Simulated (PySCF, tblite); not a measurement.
**C₇H₉GeNSi: geometry, infrared bands and NMR shifts**

Wanted: the infrared bands and NMR shifts of C₇H₉GeNSi (`[SiH3]C#[C][GeH2][c]1ccncc1`), by calculation.

Computed with tblite 0.8.0 and PySCF 2.14.0, with density-fitted response routines of our own, on a single molecule in the gas phase. Atoms are numbered from 0 throughout.

## (1) The starting structure

19 atoms, charge 0, multiplicity 1; geometry from: force field or distance geometry start.

Bonds of the start (Å): Si0–C1 1.84, C1–C2 1.20, C2–Ge3 1.91, Ge3–C4 1.92, C4–C5 1.37, C5–C6 1.38, C6–N7 1.35, N7–C8 1.34, C8–C9 1.39, C9–C4 1.39, Si0–H10 1.45, Si0–H11 1.45, Si0–H12 1.49, Ge3–H13 1.56, Ge3–H14 1.53, C5–H15 1.08, C6–H16 1.07, C8–H17 1.09, C9–H18 1.07.

## (2) Relaxing the molecule with GFN2-xTB

The job: settings as JSON, then the geometry in Å.

```
{"job": {"kind": "relax", "xc": "GFN2-xTB", "basis": "xTB"}, "charge": 0, "multiplicity": 1}
Si     4.478100     0.875600    -0.093700
C      2.875100    -0.020800    -0.242000
C      1.853200    -0.640300    -0.312500
Ge     0.218500    -1.617000    -0.449900
C     -1.318000    -0.508500    -0.137500
C     -1.158600     0.851100    -0.022600
C     -2.275100     1.635200     0.189000
N     -3.509000     1.105800     0.284300
C     -3.680600    -0.219600     0.161300
C     -2.593000    -1.056800    -0.051400
H      5.496900    -0.033600    -0.570000
H      4.651200     1.330100     1.273100
H      4.409200     2.033500    -1.024900
H      0.041900    -2.256500    -1.864200
H      0.270400    -2.775900     0.552900
H     -0.189000     1.326800    -0.069500
H     -2.131100     2.695000     0.291600
H     -4.695400    -0.603800     0.236600
H     -2.754700    -2.111000    -0.142800
```

Command:

```console
OMP_NUM_THREADS=1 python probes_run.py task.json out
```

One launch serves the whole session: the jobs run in the order shown.

The program printed:

```text
step      E/eV     max force
  0    -708.68773    1.744
  1    -708.72980    3.185
  2    -708.79433    0.949
  3    -708.82074    0.464
  4    -708.83340    0.353
  5    -708.84494    0.256
  6    -708.85098    0.220
  7    -708.85579    0.156
  8    -708.85867    0.113
  9    -708.86109    0.117
 10    -708.86271    0.098
 11    -708.86386    0.070
 12    -708.86459    0.061
 13    -708.86517    0.075
 14    -708.86577    0.078
 15    -708.86631    0.062
 16    -708.86670    0.049
 17    -708.86693    0.035
 18    -708.86707    0.029
 19    -708.86718    0.025
 20    -708.86727    0.025
 21    -708.86735    0.027
 22    -708.86743    0.022
 23    -708.86752    0.024
 24    -708.86761    0.030
 25    -708.86771    0.024
 26    -708.86779    0.026
 27    -708.86787    0.022
 28    -708.86795    0.028
 29    -708.86802    0.027
 30    -708.86807    0.014
 31    -708.86810    0.011
 32    -708.86813    0.019
 33    -708.86817    0.027
 34    -708.86821    0.025
 35    -708.86825    0.014
 36    -708.86828    0.014
 37    -708.86831    0.016
 38    -708.86834    0.023
 39    -708.86837    0.021
 40    -708.86841    0.013
 41    -708.86844    0.010
 42    -708.86845    0.012
 43    -708.86847    0.013
 44    -708.86849    0.011
 45    -708.86851    0.013
 46    -708.86854    0.015
 47    -708.86857    0.015
 48    -708.86859    0.011
 49    -708.86860    0.010
```

The steps of the relaxation: (not every step is listed)

```
step  energy from step 0 (eV)  largest force (eV/Å)
   0                   0.0000                1.7445
   1                  -0.0421                3.1850
   2                  -0.1066                0.9488
   3                  -0.1330                0.4640
   4                  -0.1457                0.3528
   5                  -0.1572                0.2555
   6                  -0.1633                0.2203
   7                  -0.1681                0.1559
   8                  -0.1709                0.1133
  11                  -0.1761                0.0695
  14                  -0.1780                0.0781
  17                  -0.1792                0.0351
  20                  -0.1795                0.0247
  23                  -0.1798                0.0237
  26                  -0.1801                0.0260
  29                  -0.1803                0.0275
  32                  -0.1804                0.0191
  35                  -0.1805                0.0140
  38                  -0.1806                0.0229
  41                  -0.1807                0.0102
  44                  -0.1808                0.0109
  45                  -0.1808                0.0131
  46                  -0.1808                0.0148
  47                  -0.1808                0.0146
  48                  -0.1809                0.0114
  49                  -0.1809                0.0099
```

Distances of close pairs at the start and the end, largest changes first:

```
   bond  before (Å)  after (Å)  change (Å)
Ge3–H13       1.562      1.504      -0.058
 Ge3–C4       1.920      1.962      +0.042
Ge3–H14       1.533      1.504      -0.030
  C6–N7       1.346      1.322      -0.024
Si0–H12       1.487      1.465      -0.023
  N7–C8       1.342      1.322      -0.020
Si0–H10       1.446      1.464      +0.018
  C4–C5       1.374      1.389      +0.015
```

The end geometry stands in the next job.

## (3) Vibrational analysis with GFN2-xTB

The job: settings as JSON, then the geometry in Å.

```
{"job": {"kind": "ir", "xc": "GFN2-xTB", "basis": "xTB"}, "charge": 0, "multiplicity": 1}
Si     4.458411     0.889448    -0.128147
C      2.877415    -0.068970    -0.252932
C      1.851880    -0.708427    -0.339727
Ge     0.230379    -1.685480    -0.466882
C     -1.305149    -0.506203    -0.147897
C     -1.163829     0.869006    -0.013198
C     -2.294883     1.639973     0.206236
N     -3.512904     1.134866     0.295280
C     -3.651479    -0.173823     0.166868
C     -2.588244    -1.032968    -0.054331
H      5.554390     0.008674    -0.536849
H      4.615785     1.318379     1.263358
H      4.352762     2.047161    -1.019589
H      0.145891    -2.307946    -1.833115
H      0.246828    -2.807998     0.533314
H     -0.184269     1.323900    -0.077649
H     -2.226571     2.714999     0.317411
H     -4.664753    -0.547197     0.247136
H     -2.751467    -2.098143    -0.151586
```

The program printed:

```text
mode    cm-1     km/mol
  1      10.6      0.01
  2      12.4      0.00
  3      30.7      0.23
  4     107.6      1.49
  5     127.2      2.42
  6     131.7      3.19
  7     201.7      1.20
  8     247.7      0.27
  9     269.2      3.22
 10     309.0     21.15
 11     315.2      0.02
 12     344.8      5.02
 13     373.3     13.36
 14     478.7     84.51
 15     534.6     74.89
 16     536.1     96.23
 17     620.8      0.01
 18     627.6      3.15
 19     648.6     88.21
 20     676.1    489.34
 21     701.0      1.97
 22     771.6      0.91
 23     772.7    149.18
 24     780.4    170.46
 25     782.6    164.49
 26     803.4    537.96
 27     837.5    163.51
 28     884.8      0.01
 29     911.6      0.21
 30     921.5      0.03
 31     995.1     15.70
 32    1098.2      2.95
 33    1115.3      1.65
 34    1118.4     11.84
 35    1206.5      1.30
 36    1262.4      0.53
 37    1278.6      2.63
 38    1365.5     17.28
 39    1448.6     11.94
 40    1547.9      3.23
 41    1573.8     78.06
 42    1953.6    289.16
 43    2000.8    457.38
 44    2222.6     11.74
 45    2251.3    399.16
 46    2255.4    391.93
 47    2264.7    144.13
 48    3042.5     26.63
 49    3045.4      6.22
 50    3053.1     44.83
 51    3054.4     63.68
```

The strongest bands and the atoms that carry them (share of the mass-weighted mode):

```
cm⁻¹  km/mol                         atoms
 676   489.3            H14 40 %, H13 39 %
 780   170.5  H10 58 %, H11 21 %, H12 16 %
 783   164.5            H12 49 %, H11 43 %
 803   538.0    Si0 27 %, C2 24 %, C1 21 %
1954   289.2            H13 50 %, H14 49 %
2001   457.4            H14 50 %, H13 49 %
2251   399.2            H12 72 %, H11 22 %
2255   391.9            H10 45 %, H11 45 %
```

## (4) Nuclear shieldings: PBE0/pcSseg-1

Settings changed since step 3:

```diff
@@ -1,2 +1,2 @@
-{"job": {"kind": "ir", "xc": "GFN2-xTB", "basis": "xTB"}, "charge": 0, "multiplicity": 1}
+{"job": {"kind": "nmr", "xc": "PBE0", "basis": "pcSseg-1"}, "charge": 0, "multiplicity": 1}
 Si     4.458411     0.889448    -0.128147
```

Level: GIAO PBE0/pcSseg-1 NMR shielding, non-relativistic, gas phase.

The program printed:

```text
coarse grid: 77456 points
cycle   1  E = -2692.1967707253  dE =  7.900e-01  |g| = 9.647e-01  |ddm| = 4.633e+00
cycle   2  E = -2692.1602237502  dE =  3.655e-02  |g| = 1.021e+00  |ddm| = 1.506e+00
cycle   3  E = -2692.2871628267  dE = -1.269e-01  |g| = 1.359e-01  |ddm| = 9.038e-01
cycle   4  E = -2692.2880852682  dE = -9.224e-04  |g| = 1.133e-01  |ddm| = 1.798e-01
cycle   5  E = -2692.2912474953  dE = -3.162e-03  |g| = 1.566e-02  |ddm| = 9.393e-02
cycle   6  E = -2692.2912920313  dE = -4.454e-05  |g| = 7.751e-03  |ddm| = 1.684e-02
cycle   7  E = -2692.2913049410  dE = -1.291e-05  |g| = 1.794e-03  |ddm| = 7.712e-03
cycle   8  E = -2692.2913057008  dE = -7.599e-07  |g| = 6.792e-04  |ddm| = 2.252e-03
final grid: 162760 points
cycle   9  E = -2692.2913335693  dE =  1.679e-07  |g| = 1.133e-03  |ddm| = 3.094e-03
cycle  10  E = -2692.2913327568  dE =  8.125e-07  |g| = 2.056e-03  |ddm| = 2.950e-03
cycle  11  E = -2692.2913339067  dE = -1.150e-06  |g| = 2.006e-04  |ddm| = 1.998e-03
cycle  12  E = -2692.2913339150  dE = -8.306e-09  |g| = 1.688e-05  |ddm| = 1.550e-04
cycle  13  E = -2692.2913339150  dE = -4.138e-11  |g| = 1.135e-05  |ddm| = 2.148e-05
converged SCF energy = -2692.2913339150

GIAO shielding tensors (ppm)
atom      isotropic    diamagn.    paramagn.     s11        s22        s33       span
  0 Si     448.378     882.366    -433.988    442.565    443.189    459.380     16.815
  1 C       70.971     263.861    -192.890    -28.888    -23.523    265.323    294.211
  2 C       72.704     273.704    -201.000    -24.880    -23.333    266.324    291.204
  3 Ge    1534.325    2754.229   -1219.904   1437.469   1532.465   1633.041    195.572
  4 C       39.814     263.592    -223.778    -59.980     -4.392    183.815    243.795
  5 C       52.514     256.575    -204.061    -66.254     49.191    174.606    240.859
  6 C       31.190     251.869    -220.679    -79.561     26.762    146.368    225.930
  7 N      -95.361     331.778    -427.139   -418.221   -177.055    309.194    727.414
  8 C       32.360     250.494    -218.134    -77.423     27.597    146.906    224.330
  9 C       53.835     255.422    -201.587    -64.666     54.121    172.050    236.716
 10 H       27.397      27.663      -0.265     23.689     25.887     32.615      8.926
 11 H       27.392      29.506      -2.114     23.912     25.909     32.354      8.443
 12 H       27.361      29.628      -2.267     23.766     26.016     32.301      8.535
 13 H       26.842      28.689      -1.847     19.655     22.649     38.222     18.567
 14 H       26.871      28.962      -2.092     19.497     22.757     38.358     18.861
 15 H       23.798      36.801     -13.004     19.143     22.468     29.782     10.639
 16 H       22.667      30.459      -7.792     18.433     22.215     27.355      8.922
 17 H       22.751      27.237      -4.486     18.601     22.608     27.043      8.442
 18 H       24.317      32.337      -8.020     20.285     21.986     30.679     10.394
```

Run time: 1.9 min. Hardware: 1 thread of Arm Neoverse N1, shared host; peak memory 1.2 GiB.

The references, computed at this level on geometries of the same kind, shield at (ppm): 1H TMS 31.72, 13C TMS 186.9, 29Si TMS 349.2, 15N NH3 267.7, 73Ge GeMe4 1331. Their shielding less the atom's gives the shift. The references are single molecules in the gas phase, so shifts against H2O, NH3, PH3, H3PO4 or CFCl3 are not on the usual liquid scales and can be off by tens of ppm. Atoms listed in one row are averaged.

```
        atoms                                         environment  σ (ppm)  δ (ppm)
       C6, C8                 aromatic CH next to a ring nitrogen     31.8    155.2
           C4                         substituted aromatic carbon     39.8    147.1
       C5, C9                                         aromatic CH     53.2    133.8
           C1                                       alkyne carbon     71.0    116.0
           C2                                       alkyne carbon     72.7    114.2
     H16, H17  hydrogen on an aromatic CH next to a ring nitrogen    22.71     9.01
     H15, H18                          hydrogen on an aromatic CH    24.06     7.66
     H13, H14               hydrogen on a germanium bonded to 2 C    26.86     4.86
H10, H11, H12                   hydrogen on a silicon bonded to C    27.38     4.33
          Si0                            silicon bonded to C, 3 H    448.4    -99.2
          Ge3                        germanium bonded to 2 C, 2 H     1534     -203
           N7                         pyridine-type ring nitrogen    -95.4    363.1
```

The run also stored atomic charges by several schemes (e):

```
 atoms  Mulliken    IAO  Hirshfeld  ESP fit
   Si0      0.53   0.63       0.34     0.43
    C1     -0.42  -0.31      -0.15    -0.21
    C2     -0.24  -0.28      -0.14    -0.17
   Ge3      0.72   0.67       0.36     0.28
    C4     -0.40  -0.21      -0.07     0.43
C5, C9     -0.15  -0.17      -0.06    -0.69
C6, C8      0.17  -0.01       0.02     0.60
    N7     -0.41  -0.27      -0.16    -0.74
```

Mayer bond orders: Si0–C1 0.96, C1–C2 2.65, C2–Ge3 0.82, Ge3–C4 0.82, C4–C5 1.40, C5–C6 1.39, C6–N7 1.48, N7–C8 1.48, C8–C9 1.41, C9–C4 1.39.

Ring of atoms C4, C5, C6, N7, C8, C9: NICS(0) -6.6, NICS(1) -11.2, NICS(1)zz -28.1 ppm (means of both faces).

## (5) Results

```
                                                               quantity                                  value
                              strongest single infrared mode (GFN2-xTB)                   803 cm⁻¹, 538 km/mol
                                           zero-point energy (GFN2-xTB)                          77.1 kcal/mol
13C shifts against TMS (PBE0/pcSseg-1, means over atoms taken as alike)  155.2, 147.1, 133.8, 116.0, 114.2 ppm
 1H shifts against TMS (PBE0/pcSseg-1, means over atoms taken as alike)             9.01, 7.66, 4.86, 4.33 ppm
                                29Si shifts against TMS (PBE0/pcSseg-1)                              -99.2 ppm
                              73Ge shifts against GeMe4 (PBE0/pcSseg-1)                               -203 ppm
                                 15N shifts against NH3 (PBE0/pcSseg-1)                              363.1 ppm
```

**Reading.** The optimisation took 49 steps and gained 0.181 eV; among the close pairs (by a distance rule), Ge3–H13 changed most, from 1.562 to 1.504 Å. All 51 modes are real, so the xTB geometry is a minimum. The strongest single mode, at 803 cm⁻¹, has its largest shares on Si0, C2 and C1 (the list is cut at 3 atoms). GFN2-xTB is a fitted tight-binding method: band positions and strengths are rough. Its intensities can rank the bands wrongly. At PBE0/pcSseg-1: The widest tensor belongs to N7: span 727 ppm, with a paramagnetic part of -427 ppm. NICS(1)zz of -28 ppm above the planar ring from C4 marks a diatropic (aromatic) ring current. Spin-orbit coupling is left out, which matters for shieldings and couplings at and beside the heavy atoms.
